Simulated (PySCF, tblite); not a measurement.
# C₄H₇ClGeO: geometry, infrared bands and NMR shifts

What infrared bands and NMR shifts should C₄H₇ClGeO (`O=C/[C]([GeH3])=C\CCl`) show?

Programs: tblite 0.8.0 and PySCF 2.14.0, with density-fitted response routines of our own. Each step states its level of theory. These are calculated values for one molecule in the gas phase, unless marked as measured. Atoms are numbered from 0 throughout.

## Step 1: The starting structure

14 atoms, charge 0, multiplicity 1; geometry from: force field or distance geometry start.

Bonds of the start (Å): O0–C1 1.26, C1–C2 1.46, C2–Ge3 1.91, C2–C4 1.33, C4–C5 1.47, C5–Cl6 1.79, C1–H7 1.07, Ge3–H8 1.58, Ge3–H9 1.54, Ge3–H10 1.55, C4–H11 1.10, C5–H12 1.09, C5–H13 1.11.

## Step 2: Relaxing the molecule with GFN2-xTB

What the job is given:

```
{"job": {"kind": "relax", "xc": "GFN2-xTB", "basis": "xTB"}, "charge": 0, "multiplicity": 1}
O      1.142900     2.282000     0.508300
C      0.104200     1.588700     0.323500
C      0.322400     0.181900    -0.002700
Ge     2.119900    -0.448500    -0.161000
C     -0.666900    -0.676600    -0.213200
C     -2.085100    -0.311800    -0.142400
Cl    -2.862700    -1.311800     1.126200
H     -0.845000     2.063200     0.448000
H      2.952300     0.099800     1.063200
H      2.830200     0.101100    -1.407000
H      2.218700    -1.994500    -0.037700
H     -0.379700    -1.709100    -0.468300
H     -2.317700     0.734100     0.054500
H     -2.534100    -0.599000    -1.113700
```

Started as:

```bash
> OMP_NUM_THREADS=1 python probes_run.py task.json out
```

The driver reads the jobs from task.json and runs them one after another.

Output:

```text
step      E/eV     max force
  0    -614.88384    4.577
  1    -615.03726    4.589
  2    -615.17587    0.805
  3    -615.21957    0.612
  4    -615.26062    0.627
  5    -615.27883    0.570
  6    -615.29921    0.283
  7    -615.30540    0.259
  8    -615.31118    0.242
  9    -615.31479    0.188
 10    -615.31797    0.173
 11    -615.32078    0.133
 12    -615.32329    0.127
 13    -615.32502    0.107
 14    -615.32634    0.096
 15    -615.32771    0.095
 16    -615.32927    0.127
 17    -615.33091    0.144
 18    -615.33234    0.102
 19    -615.33333    0.077
 20    -615.33396    0.070
 21    -615.33448    0.062
 22    -615.33510    0.060
 23    -615.33591    0.081
 24    -615.33682    0.087
 25    -615.33762    0.078
 26    -615.33822    0.069
 27    -615.33871    0.059
 28    -615.33925    0.056
 29    -615.33983    0.057
 30    -615.34037    0.070
 31    -615.34079    0.059
 32    -615.34117    0.051
 33    -615.34159    0.075
 34    -615.34214    0.089
 35    -615.34278    0.074
 36    -615.34337    0.061
 37    -615.34380    0.050
 38    -615.34415    0.073
 39    -615.34458    0.081
 40    -615.34509    0.061
 41    -615.34551    0.049
 42    -615.34576    0.034
 43    -615.34590    0.031
 44    -615.34603    0.028
 45    -615.34614    0.028
 46    -615.34623    0.023
 47    -615.34630    0.019
 48    -615.34636    0.020
 49    -615.34641    0.020
 50    -615.34644    0.019
 51    -615.34647    0.018
 52    -615.34651    0.020
 53    -615.34657    0.031
 54    -615.34665    0.033
 55    -615.34672    0.022
 56    -615.34678    0.020
 57    -615.34685    0.025
 58    -615.34694    0.033
 59    -615.34704    0.030
 60    -615.34714    0.031
 61    -615.34723    0.022
 62    -615.34731    0.028
 63    -615.34741    0.029
 64    -615.34753    0.046
 65    -615.34765    0.049
 66    -615.34777    0.038
 67    -615.34786    0.034
 68    -615.34792    0.021
 69    -615.34794    0.014
 70    -615.34797    0.016
 71    -615.34802    0.026
 72    -615.34808    0.030
 73    -615.34813    0.021
 74    -615.34816    0.011
 75    -615.34819    0.018
 76    -615.34822    0.024
 77    -615.34829    0.031
 78    -615.34840    0.030
 79    -615.34853    0.029
 80    -615.34867    0.032
 81    -615.34880    0.032
 82    -615.34893    0.035
 83    -615.34905    0.025
 84    -615.34914    0.029
 85    -615.34921    0.024
 86    -615.34926    0.019
 87    -615.34931    0.014
 88    -615.34935    0.035
 89    -615.34938    0.020
 90    -615.34942    0.017
 91    -615.34946    0.014
 92    -615.34947    0.009
```

Relaxation path: (not every step is listed)

| step | energy from step 0 (eV) | largest force (eV/Å) |
| --- | --- | --- |
| 0 | 0.0000 | 4.5766 |
| 1 | -0.1534 | 4.5894 |
| 2 | -0.2920 | 0.8052 |
| 3 | -0.3357 | 0.6116 |
| 4 | -0.3768 | 0.6273 |
| 5 | -0.3950 | 0.5702 |
| 6 | -0.4154 | 0.2831 |
| 7 | -0.4216 | 0.2594 |
| 8 | -0.4273 | 0.2418 |
| 15 | -0.4439 | 0.0948 |
| 22 | -0.4513 | 0.0601 |
| 29 | -0.4560 | 0.0569 |
| 36 | -0.4595 | 0.0615 |
| 43 | -0.4621 | 0.0310 |
| 50 | -0.4626 | 0.0190 |
| 57 | -0.4630 | 0.0248 |
| 64 | -0.4637 | 0.0460 |
| 71 | -0.4642 | 0.0262 |
| 78 | -0.4646 | 0.0299 |
| 85 | -0.4654 | 0.0241 |
| 87 | -0.4655 | 0.0142 |
| 88 | -0.4655 | 0.0348 |
| 89 | -0.4655 | 0.0200 |
| 90 | -0.4656 | 0.0166 |
| 91 | -0.4656 | 0.0136 |
| 92 | -0.4656 | 0.0094 |

Close pairs (by a distance rule), those that changed most:

| bond | before (Å) | after (Å) | change (Å) |
| --- | --- | --- | --- |
| Ge3–H8 | 1.579 | 1.486 | -0.092 |
| C2–Ge3 | 1.911 | 1.968 | +0.057 |
| Ge3–H10 | 1.554 | 1.498 | -0.056 |
| O0–C1 | 1.262 | 1.208 | -0.054 |
| Ge3–H9 | 1.536 | 1.487 | -0.049 |
| C1–H7 | 1.068 | 1.103 | +0.035 |
| C4–C5 | 1.466 | 1.485 | +0.019 |
| C5–H13 | 1.108 | 1.091 | -0.017 |

The end geometry stands in the next job.

## Step 3: Vibrational analysis with GFN2-xTB

What the job is given:

```
{"job": {"kind": "ir", "xc": "GFN2-xTB", "basis": "xTB"}, "charge": 0, "multiplicity": 1}
O      1.241778     2.214852     0.409583
C      0.231592     1.569278     0.259183
C      0.316042     0.144068    -0.023116
Ge     2.214646    -0.371981    -0.082063
C     -0.713111    -0.687088    -0.215815
C     -2.161146    -0.360487    -0.165450
Cl    -2.875748    -1.188999     1.267147
H     -0.759491     2.047501     0.337046
H      2.873568    -0.104370     1.223045
H      2.910184     0.367280    -1.169047
H      2.271116    -1.840270    -0.375425
H     -0.498560    -1.734392    -0.400141
H     -2.367029     0.700946    -0.050839
H     -2.684520    -0.756811    -1.036273
```

Output:

```text
mode    cm-1     km/mol
  1      23.2      2.87
  2      62.9      2.85
  3     105.1      4.26
  4     159.4     13.36
  5     179.4      1.95
  6     200.1      7.64
  7     268.5      1.98
  8     322.2      3.05
  9     394.4      1.46
 10     485.3     60.77
 11     539.3    115.15
 12     589.0      5.76
 13     645.1      7.66
 14     692.0      6.55
 15     758.4    390.25
 16     834.5     25.42
 17     846.0     89.53
 18     852.5     80.99
 19     918.4      0.65
 20     935.6      7.72
 21    1038.3     25.80
 22    1088.2     11.98
 23    1152.3     26.79
 24    1197.7      8.95
 25    1307.0      6.80
 26    1349.3     28.29
 27    1424.6      1.35
 28    1647.4    193.33
 29    1711.5    221.85
 30    2006.9    168.43
 31    2099.7    326.03
 32    2129.3    362.57
 33    2800.3    133.36
 34    2970.8      0.52
 35    3009.9      0.69
 36    3028.9      8.73
```

Which atoms move in the most intense modes:

| cm⁻¹ | km/mol | atoms |
| --- | --- | --- |
| 539 | 115.2 | H8 32 %, H9 29 %, C2 16 %, H10 12 % |
| 758 | 390.2 | H10 35 %, H8 31 %, H9 30 % |
| 1647 | 193.3 | C2 47 %, C4 44 % |
| 1712 | 221.8 | C1 55 %, O0 40 % |
| 2007 | 168.4 | H10 74 %, H9 13 %, H8 12 % |
| 2100 | 326.0 | H9 44 %, H8 30 %, H10 24 % |
| 2129 | 362.6 | H8 57 %, H9 42 % |
| 2800 | 133.4 | H7 94 % |

## Step 4: Nuclear shieldings: PBE0/pcSseg-1

Same as in step 3 but for these lines:

```diff
@@ -1,2 +1,2 @@
-{"job": {"kind": "ir", "xc": "GFN2-xTB", "basis": "xTB"}, "charge": 0, "multiplicity": 1}
+{"job": {"kind": "nmr", "xc": "PBE0", "basis": "pcSseg-1"}, "charge": 0, "multiplicity": 1}
 O      1.241778     2.214852     0.409583
```

With the program's defaults for keys left out, this is: GIAO PBE0/pcSseg-1 NMR shielding, non-relativistic, gas phase.

Output:

```text
coarse grid: 56936 points
cycle   1  E = -2767.9184525239  dE =  2.584e-01  |g| = 1.114e+00  |ddm| = 3.606e+00
cycle   2  E = -2767.4622461410  dE =  4.562e-01  |g| = 1.823e+00  |ddm| = 3.009e+00
cycle   3  E = -2768.0354363081  dE = -5.732e-01  |g| = 4.448e-01  |ddm| = 2.655e+00
cycle   4  E = -2768.0710376298  dE = -3.560e-02  |g| = 8.556e-02  |ddm| = 4.276e-01
cycle   5  E = -2768.0719460836  dE = -9.085e-04  |g| = 1.859e-02  |ddm| = 8.258e-02
cycle   6  E = -2768.0720039745  dE = -5.789e-05  |g| = 1.006e-02  |ddm| = 2.421e-02
cycle   7  E = -2768.0720273123  dE = -2.334e-05  |g| = 2.962e-03  |ddm| = 1.063e-02
cycle   8  E = -2768.0720291344  dE = -1.822e-06  |g| = 9.435e-04  |ddm| = 3.265e-03
final grid: 118432 points
cycle   9  E = -2768.0720623571  dE =  4.348e-07  |g| = 1.758e-03  |ddm| = 3.200e-03
cycle  10  E = -2768.0720601870  dE =  2.170e-06  |g| = 3.613e-03  |ddm| = 4.841e-03
cycle  11  E = -2768.0720630283  dE = -2.841e-06  |g| = 2.443e-04  |ddm| = 3.395e-03
cycle  12  E = -2768.0720630409  dE = -1.258e-08  |g| = 3.872e-05  |ddm| = 2.610e-04
cycle  13  E = -2768.0720630412  dE = -3.001e-10  |g| = 9.997e-06  |ddm| = 3.329e-05
converged SCF energy = -2768.0720630412

GIAO shielding tensors (ppm)
atom      isotropic    diamagn.    paramagn.     s11        s22        s33       span
  0 O     -373.022     398.714    -771.736  -1030.399   -436.824    348.157   1378.555
  1 C       -8.261     247.263    -255.523    -97.557    -31.414    104.188    201.745
  2 C       35.567     264.249    -228.682    -40.811     15.454    132.059    172.870
  3 Ge    1562.056    2754.557   -1192.501   1477.422   1549.710   1659.037    181.615
  4 C       27.655     253.856    -226.202   -100.643     38.094    145.513    246.156
  5 C      142.371     246.718    -104.347    115.889    139.056    172.167     56.278
  6 Cl     809.448    1145.200    -335.751    623.547    722.729   1082.069    458.522
  7 H       21.251      29.846      -8.595     18.785     21.377     23.590      4.805
  8 H       27.614      28.821      -1.206     21.516     22.395     38.932     17.416
  9 H       27.664      28.890      -1.225     21.447     22.458     39.088     17.641
 10 H       28.327      29.203      -0.876     21.719     24.117     39.145     17.426
 11 H       24.439      32.409      -7.969     19.869     22.161     31.289     11.421
 12 H       26.595      29.599      -3.004     21.247     25.926     32.611     11.364
 13 H       27.509      27.835      -0.327     22.273     26.408     33.844     11.570
```

Run time: 26 s. Hardware: 1 thread of Arm Neoverse V2, shared host; peak memory 0.8 GiB.

The references, computed at this level on geometries of the same kind, shield at (ppm): ¹H TMS 31.72, ¹³C TMS 186.9, ¹⁷O H2O 336.1, ⁷³Ge GeMe4 1331, ³⁵Cl HCl 950. Their shielding less the atom's gives the shift. The references are single molecules in the gas phase, so shifts against H2O, NH3, PH3, H3PO4 or CFCl3 are not on the usual liquid scales and can be off by tens of ppm. Atoms listed in one row are averaged.

| atoms | environment | σ (ppm) | δ (ppm) |
| --- | --- | --- | --- |
| C1 | aldehyde carbonyl carbon | -8.3 | 195.2 |
| C4 | β carbon of a C=C–C=O unit | 27.7 | 159.3 |
| C2 | α carbon of a C=C–C=O unit | 35.6 | 151.4 |
| C5 | allylic sp3 CH2 bonded to Cl | 142.4 | 44.6 |
| H7 | hydrogen on an aldehyde carbonyl carbon | 21.25 | 10.47 |
| H11 | hydrogen on a β carbon of a C=C–C=O unit | 24.44 | 7.28 |
| H12, H13 | hydrogen on an allylic sp3 CH2 bonded to Cl | 27.05 | 4.67 |
| H8, H9, H10 | hydrogen on a germanium bonded to C | 27.87 | 3.85 |
| O0 | aldehyde oxygen | -373.0 | 709.1 |
| Ge3 | germanium bonded to C, 3 H | 1562 | -231 |
| Cl6 | chlorine bonded to C | 809 | 140 |

The run also stored atomic charges by several schemes (e):

| atoms | Mulliken | IAO | Hirshfeld | ESP fit |
| --- | --- | --- | --- | --- |
| O0 | -0.36 | -0.38 | -0.20 | -0.45 |
| C1 | 0.37 | 0.24 | 0.11 | 0.51 |
| C2 | -0.62 | -0.28 | -0.09 | -0.23 |
| Ge3 | 0.41 | 0.50 | 0.29 | 0.18 |
| C4 | -0.01 | -0.09 | -0.02 | 0.02 |
| C5 | -0.17 | -0.24 | -0.03 | -0.46 |
| Cl6 | -0.14 | -0.10 | -0.07 | -0.10 |

Mayer bond orders: O0–C1 1.92, C1–C2 1.00, C2–Ge3 0.81, C2–C4 1.77, C4–C5 1.05, C5–Cl6 0.98.

## Step 5: What came out

| quantity | value |
| --- | --- |
| strongest single infrared mode (GFN2-xTB) | 758 cm⁻¹, 390 km/mol |
| zero-point energy (GFN2-xTB) | 56.9 kcal/mol |
| ¹³C shifts against TMS (PBE0/pcSseg-1) | 195.2, 159.3, 151.4, 44.6 ppm |
| ¹H shifts against TMS (PBE0/pcSseg-1, means over atoms taken as alike) | 10.47, 7.28, 4.67, 3.85 ppm |
| ¹⁷O shifts against H2O (PBE0/pcSseg-1) | 709.1 ppm |
| ⁷³Ge shifts against GeMe4 (PBE0/pcSseg-1) | -231 ppm |
| ³⁵Cl shifts against HCl (PBE0/pcSseg-1) | 140 ppm |

Over 92 steps the energy fell by 0.466 eV; of the close pairs, Ge3–H8 changed most, 1.579 to 1.486 Å. No mode is imaginary among the 36: a minimum at this level. The strongest single mode, at 758 cm⁻¹, has its largest shares on H10, H8 and H9 (the list is cut at 3 atoms). Unscaled tight-binding wavenumbers are off by several per cent, some by more. Its intensities can rank the bands wrongly. The most deshielded carbon is C1 (aldehyde carbonyl carbon), at 195.2 ppm: low-lying n→π* states of the double bond to the heteroatom give a large paramagnetic term (-256 ppm). H7 (hydrogen on an aldehyde carbonyl carbon) lies farthest downfield among hydrogen, at 10.47 ppm; the formyl region, downfield of aromatic protons. At PBE0/pcSseg-1: Shielding is most anisotropic at O0 (span 1379 ppm, paramagnetic term -772 ppm). Spin-orbit coupling is left out, which matters for shieldings and couplings at and beside the heavy atoms.
